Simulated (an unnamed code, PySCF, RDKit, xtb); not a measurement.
# C4H10AlFO: ranking a sample of isomers

Which of a sample of isomers of C4H10AlFO is the most stable in the gas at 298.15 K, and what are its properties? The sample is small against all isomers, and the most stable one of this formula need not be in it.

The funnel: GFN2-xTB relaxations, single points with a density functional, relaxations at PBE0-D3(BJ)/def2-SVP, harmonic vibrations (at GFN2-xTB), and a last energy at a higher level. All values are calculated.

### Step 1. Possible bonding patterns

Isomers were taken from a list of plausible structures; this is a sample, not all of them. That gives 4 candidates.

```
label                     SMILES     spin
 c073    F[C@@H]1CCC[O+]1[AlH3-]  singlet
 c455        C=CC[O+]([AlH3-])CF  singlet
 c492      CC[C@H](C)[O][AlH][F]  singlet
 c832  F[C@@H]1CC[O+]([AlH3-])C1  singlet
```

Candidates are built by distance geometry, with a force field where one applies, in up to four conformers (letters a to d).

### Step 2. First filter: tight binding

All 14 starts are relaxed the same way. One of them, c455d (taken from a list of plausible isomers, embedded by distance geometry and UFF), in full:

start.xyz

```xyz
17
c455d
C     -1.831046     1.013604     0.833204
C     -1.675069    -0.142083     0.258767
C     -0.900005    -0.283325    -1.108615
C      1.263194    -0.573968    -0.231926
Al     1.077079     0.560601    -2.713967
F      1.427976    -1.808868    -0.853753
O      0.372435     0.265978    -0.971891
H     -1.544805     1.923003     0.304657
H     -2.382292     1.051471     1.734898
H     -1.953668    -1.097482     0.771685
H     -1.526172     0.263316    -1.820233
H     -0.958598    -1.331377    -1.397948
H      0.179116     1.690061    -3.456022
H      0.975542    -0.724185    -3.575605
H      2.566827     1.029145    -2.642472
H      2.244826    -0.169443    -0.183049
H      0.911157    -0.722647     0.761188
```

The run is started by

```sh
$ xtb start.xyz --gfn 2 --opt
```

Log, cut to the lines that bear on the results:

```text
* xtb version 6.7.1
[...]
          :  # basis functions                  44          :
[...]
          :  # electrons                        42          :
[...]
          :  Hamiltonian                  GFN2-xTB          :
[...]
          :  net charge                          0          :
          :  unpaired electrons                  0          :
[...]
   *** convergence criteria satisfied after 12 iterations ***
[...]
   *** GEOMETRY OPTIMIZATION CONVERGED AFTER 33 ITERATIONS ***
[...]
   *** convergence criteria satisfied after 3 iterations ***
[...]
         ::                     SUMMARY                     ::
         :::::::::::::::::::::::::::::::::::::::::::::::::::::
         :: total energy             -23.532108609654 Eh    ::
         :: gradient norm              0.000588651053 Eh/a0 ::
         :: HOMO-LUMO gap              3.830990563557 eV    ::
         ::.................................................::
         :: SCC energy               -23.762465550725 Eh    ::
         :: -> isotropic ES            0.059601234893 Eh    ::
         :: -> anisotropic ES          0.008666103195 Eh    ::
         :: -> anisotropic XC         -0.005399917167 Eh    ::
         :: -> dispersion             -0.012589575400 Eh    ::
         :: repulsion energy           0.230356941071 Eh    ::
         :: add. restraining           0.000000000000 Eh    ::
         :: total charge              -0.000000000000 e     ::
         :::::::::::::::::::::::::::::::::::::::::::::::::::::
[...]
        21        2.0000           -0.3837057             -10.4412 (HOMO)
        22                         -0.2429194              -6.6102 (LUMO)
[...]
          | TOTAL ENERGY              -23.532108609654 Eh   |
          | GRADIENT NORM               0.000588651053 Eh/α |
          | HOMO-LUMO GAP               3.830990563557 eV   |
           -------------------------------------------------
[...]
```

### Step 3. What the search left

14 of the 14 relaxations converged. 14 distinct structures remain:

```
label  start               SMILES after     spin  energy (kcal/mol)
c492a  drawn      CC[C@H](C)[O][AlH][F]  singlet                0.0
c492d  drawn      CC[C@H](C)[O][AlH][F]  singlet                0.8
c492b  drawn      CC[C@H](C)[O][AlH][F]  singlet                0.8
c492c  drawn      CC[C@H](C)[O][AlH][F]  singlet                0.8
c073b  drawn    F[C@@H]1CCC[O+]1[AlH3-]  singlet               73.7
c073c  drawn    F[C@@H]1CCC[O+]1[AlH3-]  singlet               73.8
c073d  drawn    F[C@@H]1CCC[O+]1[AlH3-]  singlet               74.5
c073a  drawn    F[C@@H]1CCC[O+]1[AlH3-]  singlet               74.6
c832b  drawn  F[C@@H]1CC[O+]([AlH3-])C1  singlet               80.0
c832a  drawn  F[C@@H]1CC[O+]([AlH3-])C1  singlet               80.8
c455d  drawn        C=CC[O+]([AlH3-])CF  singlet              107.1
c455b  drawn        C=CC[O+]([AlH3-])CF  singlet              107.2
c455a  drawn        C=CC[O+]([AlH3-])CF  singlet              108.2
c455c  drawn        C=CC[O+]([AlH3-])CF  singlet              108.9
```

### Step 4. Screening with a density functional

A choice of the minima (the low ones first, few conformers of a pattern, up to a cap) and the lowest that fell apart get a single point at r2SCAN-D4/def2-SVP on the tight-binding geometry, and one at HF/STO-3G for comparison. The lowest singlets are also tried as triplets at the same geometry (label ending in t). The first, c492a:

input.yaml

```yaml
crystal:
  periodic: [false, false, false]
  atoms:
    - symbol: C
      position_ang: [-1.531773, 0.198865, -0.670752]
    - symbol: C
      position_ang: [-0.470071, 0.063857, 0.412440]
    - symbol: C
      position_ang: [0.546604, 1.209651, 0.366713]
    - symbol: C
      position_ang: [1.683900, 0.982773, 1.359996]
    - symbol: Al
      position_ang: [-1.054750, 3.699462, 0.996390]
    - symbol: F
      position_ang: [-0.602904, 4.959363, 1.962151]
    - symbol: O
      position_ang: [-0.091159, 2.422771, 0.652577]
    - symbol: H
      position_ang: [-1.079358, 0.135898, -1.657947]
    - symbol: H
      position_ang: [-2.273046, -0.591068, -0.578621]
    - symbol: H
      position_ang: [-2.034360, 1.160866, -0.580100]
    - symbol: H
      position_ang: [-0.945610, 0.075001, 1.396077]
    - symbol: H
      position_ang: [0.062568, -0.881355, 0.297087]
    - symbol: H
      position_ang: [0.960901, 1.281092, -0.649377]
    - symbol: H
      position_ang: [1.279805, 0.896564, 2.366373]
    - symbol: H
      position_ang: [2.367926, 1.827530, 1.333400]
    - symbol: H
      position_ang: [2.227815, 0.075047, 1.112510]
    - symbol: H
      position_ang: [-2.422198, 3.777111, 0.393656]
basis:
  gaussian: {orbitals: def2-SVP}
hamiltonian: {xc: r2scan, dispersion: d4}
scf: {lower_state_search: "off"}
```

The run is started by

```sh
$ dft run input.yaml --threads 4 --pin off --max-ram 7830MiB --events-out events.jsonl --progress --plain --runs-dir runs
```

Log, cut to the lines that bear on the results:

```text
Warning: RAYON_NUM_THREADS=4 ignored (pool sized by the plan → 4); use --threads N
Functional definition: r2SCAN
  name "r2SCAN"
[...]
1696 factors; their error is unknown
[...]
mean field -15660.78483875 eV, -575.5232275630 hartree, gradient 4.9e-6 eV, S^2 0.000000; 0 other end points of the search recorded, 0 dependent functions left out
reference -15660.78485315 eV, -575.5232280922 hartree; 32, 32 occupied and 120, 120 virtual orbitals, 1696 factors
Total energy: -15660.88247681 eV, -575.5268156953 hartree
Checks for a lower state left out: stability, starts, cluster_reference, orbital_swaps, neighbouring_geometries, increment
```

Wall time 1.9 s (4 threads of Arm Neoverse V2, shared host); peak memory 0.21 GiB.

Relative energies in kcal/mol, each column from its lowest structure that stays in one piece:

```
 label                   SMILES     spin  GFN2-xTB  HF/STO-3G  r2SCAN-D4/def2-SVP
 c492a    CC[C@H](C)[O][AlH][F]  singlet       0.0        0.0                 0.0
 c492d    CC[C@H](C)[O][AlH][F]  singlet       0.8        0.6                 0.6
 c073c  F[C@@H]1CCC[O+]1[AlH3-]  singlet      73.8       33.4                84.3
 c073b  F[C@@H]1CCC[O+]1[AlH3-]  singlet      73.7       34.9                85.2
c492at    CC[C@H](C)[O][AlH][F]  triplet         –          –               141.4
c073ct  F[C@@H]1CCC[O+]1[AlH3-]  triplet         –          –               225.1
```

### Step 5. Relaxing the best candidates

3 candidates are relaxed at PBE0-D3(BJ)/def2-SVP (chosen among the lowest in one piece, one conformer a pattern, with other spins of them). The first, c492a:

input.yaml

```yaml
crystal:
  periodic: [false, false, false]
  atoms:
    - {symbol: C, position_ang: [-1.531773, 0.198865, -0.670752]}
    - {symbol: C, position_ang: [-0.470071, 0.063857, 0.412440]}
    - {symbol: C, position_ang: [0.546604, 1.209651, 0.366713]}
    - {symbol: C, position_ang: [1.683900, 0.982773, 1.359996]}
    - {symbol: Al, position_ang: [-1.054750, 3.699462, 0.996390]}
    - {symbol: F, position_ang: [-0.602904, 4.959363, 1.962151]}
    - {symbol: O, position_ang: [-0.091159, 2.422771, 0.652577]}
    - {symbol: H, position_ang: [-1.079358, 0.135898, -1.657947]}
    - {symbol: H, position_ang: [-2.273046, -0.591068, -0.578621]}
    - {symbol: H, position_ang: [-2.034360, 1.160866, -0.580100]}
    - {symbol: H, position_ang: [-0.945610, 0.075001, 1.396077]}
    - {symbol: H, position_ang: [0.062568, -0.881355, 0.297087]}
    - {symbol: H, position_ang: [0.960901, 1.281092, -0.649377]}
    - {symbol: H, position_ang: [1.279805, 0.896564, 2.366373]}
    - {symbol: H, position_ang: [2.367926, 1.827530, 1.333400]}
    - {symbol: H, position_ang: [2.227815, 0.075047, 1.112510]}
    - {symbol: H, position_ang: [-2.422198, 3.777111, 0.393656]}
basis:
  gaussian:
    orbitals: def2-SVP
hamiltonian:
  xc: pbe0
  dispersion: d3bj
scf:
  lower_state_search: "off"
relax:
  f_tol: 0.006
```

The run is started by

```sh
$ dft run input.yaml --threads 4 --pin off --max-ram 7830MiB --events-out events.jsonl --progress --plain --runs-dir runs
```

Log, cut to the lines that bear on the results:

```text
Warning: RAYON_NUM_THREADS=4 ignored (pool sized by the plan → 4); use --threads N
[...]
Functional definition: PBE0
  name "PBE0"
[...]
1660 factors; integrals over basis functions are off by at most 2.9e-4 eV
[...]
mean field -15653.25648812 eV, -575.2465657802 hartree, gradient 3.4e-6 eV, S^2 0.000000; 0 other end points of the search recorded, 0 dependent functions left out
[...]
Atom 13 at     1.203532     1.523745     2.204597 Å, force     0.000081    -0.000226     0.000860 eV/Å
Atom 14 at     2.341292     2.140008     0.970802 Å, force    -0.000597    -0.000134    -0.000034 eV/Å
Atom 15 at     2.205333     0.387194     1.263457 Å, force     0.000187    -0.000046     0.000273 eV/Å
Atom 16 at    -1.565051     4.872543     0.489405 Å, force     0.000918    -0.001830     0.000724 eV/Å
Dipole moment:     0.127778    -0.153386    -0.147296 e Å
Checks for a lower state left out: stability, starts, cluster_reference, orbital_swaps, neighbouring_geometries, increment
```

Wall time 88 s (4 threads of Arm Neoverse V2, shared host); peak memory 0.41 GiB.

Energy change by step (eV): 0.0000, -0.0822, -0.0823, -0.0996, -0.1093, -0.1179, -0.1189, 0.1176, -0.1219, -0.1259, -0.1306, -0.1326, -0.1505, -0.1656, -0.1722, -0.1787, -0.1854, -0.1826, -0.1868, -0.1888, -0.1899, -0.1940, -0.1962, -0.1983, -0.1673, -0.2002, -0.2021, -0.2011, -0.2034, -0.2048.

After the run. Bond lengths: C1–C2 1.519 Å, C2–C3 1.526 Å, C3–C4 1.520 Å, Al5–F6 1.667 Å, C3–O7 1.405 Å, Al5–O7 1.688 Å, C1–H8 1.102 Å, C1–H9 1.100 Å, C1–H10 1.101 Å, C2–H11 1.106 Å, C2–H12 1.103 Å, C3–H13 1.107 Å, C4–H14 1.103 Å, C4–H15 1.100 Å, C4–H16 1.101 Å, Al5–H17 1.565 Å. Some angles: C1–C2–C3 113.7°, C2–C3–C4 112.0°, C2–C3–O7 110.9°, C4–C3–O7 110.4°, F6–Al5–O7 119.7°, C3–O7–Al5 137.1°, C1–C2–H11 110.3°, C1–C2–H12 109.9°, C3–C2–H11 108.0°, C3–C2–H12 108.3°.

### Step 6. Ranking at PBE0-D3(BJ)/def2-SVP

```
 label     spin  r2SCAN-D4/def2-SVP (kcal/mol)  PBE0-D3(BJ)/def2-SVP, relaxed (kcal/mol)     time                                                note
 c492a  singlet                            0.0                                       0.0     88 s                                                    
 c073c  singlet                           84.3                                      81.0     74 s                                                    
c492at  triplet                          141.4                                      85.7  3.4 min  fell apart ([CH3][CH2][CH]([CH3])[O][Al][F].[H] ‡)
```

‡ marks the bonded skeleton alone, with all bonds drawn single: no Lewis structure was assigned that passes a check against the bond lengths.

c492a: Bond lengths: C1–C2 1.519 Å, C2–C3 1.526 Å, C3–C4 1.520 Å, Al5–F6 1.667 Å, C3–O7 1.405 Å, Al5–O7 1.688 Å, C1–H8 1.102 Å, C1–H9 1.100 Å, C1–H10 1.101 Å, C2–H11 1.106 Å, C2–H12 1.103 Å, C3–H13 1.107 Å, C4–H14 1.103 Å, C4–H15 1.100 Å, C4–H16 1.101 Å, Al5–H17 1.565 Å. Some angles: C1–C2–C3 113.7°, C2–C3–C4 112.0°, C2–C3–O7 110.9°, C4–C3–O7 110.4°, F6–Al5–O7 119.7°, C3–O7–Al5 137.1°, C1–C2–H11 110.3°, C1–C2–H12 109.9°, C3–C2–H11 108.0°, C3–C2–H12 108.3°.

c073c: Some bond lengths: C1–C2 1.527 Å, C2–C3 1.531 Å, C3–C4 1.515 Å, C1–F6 1.358 Å, C1–O7 1.410 Å, C4–O7 1.441 Å, Al5–O7 2.008 Å, C1–H8 1.099 Å, C2–H9 1.100 Å, C2–H10 1.098 Å, C3–H11 1.098 Å, C3–H12 1.100 Å, C4–H13 1.102 Å, C4–H14 1.097 Å, Al5–H15 1.601 Å, Al5–H16 1.607 Å. Some angles: C1–C2–C3 105.0°, C2–C1–F6 110.6°, C2–C1–O7 105.4°, F6–C1–O7 108.7°, C2–C3–C4 102.7°, C3–C4–O7 102.3°, C1–O7–C4 110.1°, C1–O7–Al5 125.7°, C4–O7–Al5 123.9°, C1–C2–H9 107.2°.

c492at: Bond lengths: C1–C2 1.518 Å, C2–C3 1.527 Å, C3–C4 1.519 Å, Al5–F6 1.668 Å, C3–O7 1.401 Å, Al5–O7 1.701 Å, C1–H8 1.101 Å, C1–H9 1.100 Å, C1–H10 1.101 Å, C2–H11 1.107 Å, C2–H12 1.103 Å, C3–H13 1.108 Å, C4–H14 1.103 Å, C4–H15 1.100 Å, C4–H16 1.101 Å. Some angles: C1–C2–C3 113.9°, C2–C3–C4 112.1°, C2–C3–O7 111.4°, C4–C3–O7 110.4°, F6–Al5–O7 116.7°, C3–O7–Al5 138.0°, C1–C2–H11 110.2°, C1–C2–H12 110.1°, C3–C2–H11 108.0°, C3–C2–H12 108.4°.

### Step 7. Harmonic analysis of the finalists

The lowest few in one piece go on as finalists (c492at drops out). In this search the thermal terms come from GFN2-xTB at its own nearest minimum. The first, c492a:

start.xyz

```xyz
17
c492a
C     -1.558041     0.010911    -0.582592
C     -0.462811     0.143291     0.461375
C      0.539479     1.254923     0.162438
C      1.637775     1.328539     1.210009
Al    -0.997002     3.524721     1.046528
F     -1.265528     3.100427     2.635670
O     -0.109619     2.495578     0.045580
H     -1.138130    -0.222432    -1.573992
H     -2.268740    -0.787291    -0.322044
H     -2.127145     0.947508    -0.684446
H     -0.902413     0.337070     1.457262
H      0.089794    -0.807309     0.549750
H      1.001566     1.044000    -0.821225
H      1.203532     1.523745     2.204597
H      2.341292     2.140008     0.970802
H      2.205333     0.387194     1.263457
H     -1.565051     4.872543     0.489405
```

The run is started by

```sh
$ xtb start.xyz --gfn 2 --ohess tight
```

Log, cut to the lines that bear on the results:

```text
[...]
         ::                     SUMMARY                     ::
         :::::::::::::::::::::::::::::::::::::::::::::::::::::
         :: total energy             -23.701966754670 Eh    ::
         :: gradient norm              0.000180458370 Eh/a0 ::
         :: HOMO-LUMO gap              4.977961484026 eV    ::
         ::.................................................::
         :: SCC energy               -23.943918021945 Eh    ::
         :: -> isotropic ES            0.064133634179 Eh    ::
         :: -> anisotropic ES          0.007868896264 Eh    ::
         :: -> anisotropic XC          0.001816649612 Eh    ::
         :: -> dispersion             -0.009872637353 Eh    ::
         :: repulsion energy           0.241951267275 Eh    ::
         :: add. restraining           0.000000000000 Eh    ::
         :: total charge              -0.000000000000 e     ::
         :::::::::::::::::::::::::::::::::::::::::::::::::::::
[...]
          | TOTAL ENERGY              -23.701966754670 Eh   |
          | TOTAL ENTHALPY            -23.557935164707 Eh   |
          | TOTAL FREE ENERGY         -23.602432803006 Eh   |
          | GRADIENT NORM               0.000180460330 Eh/α |
[...]
```

### Step 8. Thermal terms of the finalists

As xtb prints them, at 298.15 K, with its own treatment of low modes:

```
label                   SMILES     spin  lowest mode (cm⁻¹)  zero-point (kcal/mol)  G − E (kcal/mol)
c492a    CC[C@H](C)[O][AlH][F]  singlet                 21i                   84.0              62.5
c073c  F[C@@H]1CCC[O+]1[AlH3-]  singlet                  63                   79.6              58.5
```

c492a keeps an imaginary mode, a small one that points to a nearly free motion; the harmonic terms are rough for it.

### Step 9. The final energy

Each finalist gets a single point at CCSD(T)/def2-SVP + MP2/def2-TZVPP - MP2/def2-SVP.

c492a, CCSD(T)/def2-SVP:

input.yaml

```yaml
crystal:
  periodic: [false, false, false]
  atoms:
    - symbol: C
      position_ang: [-1.558041, 0.010911, -0.582592]
    - symbol: C
      position_ang: [-0.462811, 0.143291, 0.461375]
    - symbol: C
      position_ang: [0.539479, 1.254923, 0.162438]
    - symbol: C
      position_ang: [1.637775, 1.328539, 1.210009]
    - symbol: Al
      position_ang: [-0.997002, 3.524721, 1.046528]
    - symbol: F
      position_ang: [-1.265528, 3.100427, 2.635670]
    - symbol: O
      position_ang: [-0.109619, 2.495578, 0.045580]
    - symbol: H
      position_ang: [-1.138130, -0.222432, -1.573992]
    - symbol: H
      position_ang: [-2.268740, -0.787291, -0.322044]
    - symbol: H
      position_ang: [-2.127145, 0.947508, -0.684446]
    - symbol: H
      position_ang: [-0.902413, 0.337070, 1.457262]
    - symbol: H
      position_ang: [0.089794, -0.807309, 0.549750]
    - symbol: H
      position_ang: [1.001566, 1.044000, -0.821225]
    - symbol: H
      position_ang: [1.203532, 1.523745, 2.204597]
    - symbol: H
      position_ang: [2.341292, 2.140008, 0.970802]
    - symbol: H
      position_ang: [2.205333, 0.387194, 1.263457]
    - symbol: H
      position_ang: [-1.565051, 4.872543, 0.489405]
basis:
  gaussian: {orbitals: def2-SVP}
correlation: {method: ccsd_t, frozen_orbitals: {O: 1, Al: 5, H: 0, F: 1, C: 1}}
```

The run is started by

```sh
$ dft run input.yaml --threads 4 --pin off --max-ram 7830MiB --events-out events.jsonl --progress --plain --runs-dir runs
```

Log, cut to the lines that bear on the results:

```text
Warning: RAYON_NUM_THREADS=4 ignored (pool sized by the plan → 4); use --threads N
Functional definition: HF
  name "HF"
[...]
1521 factors; integrals over basis functions are off by at most 1.5e-3 eV
[...]
mean field -15600.71607363 eV, -573.3157411609 hartree, gradient 1.7e-6 eV, S^2 0.000000; 0 other end points of the search recorded, 0 dependent functions left out
11 core orbitals not correlated: weight in the atoms' cores, before any rotation towards them, 1.000 or more for the frozen orbitals, at most 0.000 for the correlated occupied ones
reference -15600.71607363 eV, -573.3157411609 hartree; 21, 21 occupied and 120, 120 virtual orbitals, 1521 factors
second order -27.44303870 eV of doubles, -0.00000000 eV of singles
cycle   1  -28.40340629 eV  change   -9.6e-1 eV  update   1.2e-1
[...]
cycle   9  -29.25926082 eV  change   -1.8e-5 eV  update   2.4e-5
perturbative correction -0.74305490 eV, -0.0273067640 hartree
Total energy: -15630.71838936 eV, -574.4183059275 hartree
```

It took 34 s on 4 threads of Arm Neoverse V2, shared host; peak memory 1.5 GiB.

### Step 10. c492a at MP2/def2-TZVPP

Edit input.yaml of step 9 so:

```diff
@@ -38,3 +38,6 @@
 basis:
-  gaussian: {orbitals: def2-SVP}
-correlation: {method: ccsd_t, frozen_orbitals: {O: 1, Al: 5, H: 0, F: 1, C: 1}}
+  gaussian:
+    orbitals: def2-TZVPP
+correlation:
+  method: mp2
+  frozen_orbitals: {O: 1, Al: 5, H: 0, F: 1, C: 1}
```

The run is started by

```sh
$ dft run input.yaml --threads 4 --pin off --max-ram 7830MiB --events-out events.jsonl --progress --plain --runs-dir runs
```

Log, cut to the lines that bear on the results:

```text
Warning: RAYON_NUM_THREADS=4 ignored (pool sized by the plan → 4); use --threads N
[... 2 set-up lines as earlier in the session ...]
[...]
2184 factors; integrals over basis functions are off by at most 9.7e-4 eV
[...]
mean field -15613.68405770 eV, -573.7923057853 hartree, gradient 8.1e-7 eV, S^2 0.000000; 0 other end points of the search recorded, 0 dependent functions left out
11 core orbitals not correlated: weight in the atoms' cores, before any rotation towards them, 1.000 or more for the frozen orbitals, at most 0.000 for the correlated occupied ones
reference -15613.68405770 eV, -573.7923057853 hartree; 21, 21 occupied and 336, 336 virtual orbitals, 2184 factors
second order -34.47466454 eV of doubles, -0.00000000 eV of singles
Total energy: -15648.15872224 eV, -575.0592263395 hartree
```

Run time: 9 s. Hardware: 4 threads of Arm Neoverse V2, shared host; peak memory 1.4 GiB.

(Part 1 of 2 ends here.)
